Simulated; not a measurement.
Debugging a ladder of methods at one geometry of C2H2BrF, SMILES F/C=C/Br (the Python package of the program (0.2.0)).

Contents of `c2h2brf.xyz`:
```text
6

F    -1.81570    0.36010    0.01120
C    -0.64300   -0.29940   -0.00010
C     0.51670    0.35100    0.00120
Br    2.17360   -0.47560   -0.01390
H    -0.79260   -1.36920   -0.00980
H     0.56100    1.43310    0.01140
```

Notebook, run cell by cell (the value of a cell's last expression is shown):

```python
import warnings

import dft as az
```

```python
SETTINGS = {
    "basis_set": "def2-SVP",
}
```

```python
warnings.simplefilter("ignore", az.DeckWarning)
```

```python
molecule = az.Crystal.molecule_from_extxyz("c2h2brf.xyz")
```

```python
job = (
    molecule.calculation()
    .basis(gaussian=SETTINGS["basis_set"])  # atom-centred Gaussian functions
)
```

```python
methods = ["mp2", "ccsd", "ccsd_t"]
batch = az.Session.batch([job.correlation(m).input() for m in methods])
reports = sorted(batch.execute().molecular_reports, key=lambda each: each["member"])
print(f"Hartree-Fock reference {reports[0]['reference_energy_ev'] / 27.211386246:.6f} Ha")
best = reports[-1]["free_energy_ev"] - reports[-1]["reference_energy_ev"]
for method, each in zip(methods, reports):
    gained = each["free_energy_ev"] - each["reference_energy_ev"]
    print(f"{method:8s} total {each['free_energy_ev'] / 27.211386246:.6f} Ha  correlation {gained:9.4f} eV  ({100 * gained / best:.1f} % of the last)")
```

    Traceback (most recent call last):
      File "<cell 6>", line 3, in <module>
        reports = sorted(batch.execute().molecular_reports, key=lambda each: each["member"])
                         ^^^^^^^^^^^^^
    AttributeError: 'dft.Session' object has no attribute 'execute'

Find the fault and give the corrected session.

The fault: a session has to be planned before it's executed. The correction:

```diff
--- before
+++ after
@@
 batch = az.Session.batch([job.correlation(m).input() for m in methods])
-reports = sorted(batch.execute().molecular_reports, key=lambda each: each["member"])
+reports = sorted(batch.plan().execute().molecular_reports, key=lambda each: each["member"])
 print(f"Hartree-Fock reference {reports[0]['reference_energy_ev'] / 27.211386246:.6f} Ha")
```

The cells in order, each with its output:

(earlier cells as before)

**Cell 6**
```python
methods = ["mp2", "ccsd", "ccsd_t"]
batch = az.Session.batch([job.correlation(m).input() for m in methods])
reports = sorted(batch.plan().execute().molecular_reports, key=lambda each: each["member"])
print(f"Hartree-Fock reference {reports[0]['reference_energy_ev'] / 27.211386246:.6f} Ha")
best = reports[-1]["free_energy_ev"] - reports[-1]["reference_energy_ev"]
for method, each in zip(methods, reports):
    gained = each["free_energy_ev"] - each["reference_energy_ev"]
    print(f"{method:8s} total {each['free_energy_ev'] / 27.211386246:.6f} Ha  correlation {gained:9.4f} eV  ({100 * gained / best:.1f} % of the last)")
```
Output:
```text
Hartree-Fock reference -2748.256758 Ha
mp2      total -2748.932158 Ha  correlation  -18.3786 eV  (94.3 % of the last)
ccsd     total -2748.953324 Ha  correlation  -18.9545 eV  (97.3 % of the last)
ccsd_t   total -2748.972622 Ha  correlation  -19.4796 eV  (100.0 % of the last)
```

Reading the output:
- Total energies depend on the basis set; only differences at equal settings carry meaning.
- The geometry is a force-field or estimated start, not a minimum of this method, and the basis set is short of its limit. A lower total doesn't mark the better method: functionals have no common bound, and MP2 and coupled cluster aren't variational.
- Inner cores stay frozen; a filled d shell under the valence of the heavier atoms is correlated with it.

Time and hardware: of two timed runs behind this (inputs of 6 atoms; 1 unconverged or failed), the shorter lasted 0.4 s of wall time and the longer 15 s, on one thread of Arm Neoverse V1. The hosts were shared, and the program was a development build.
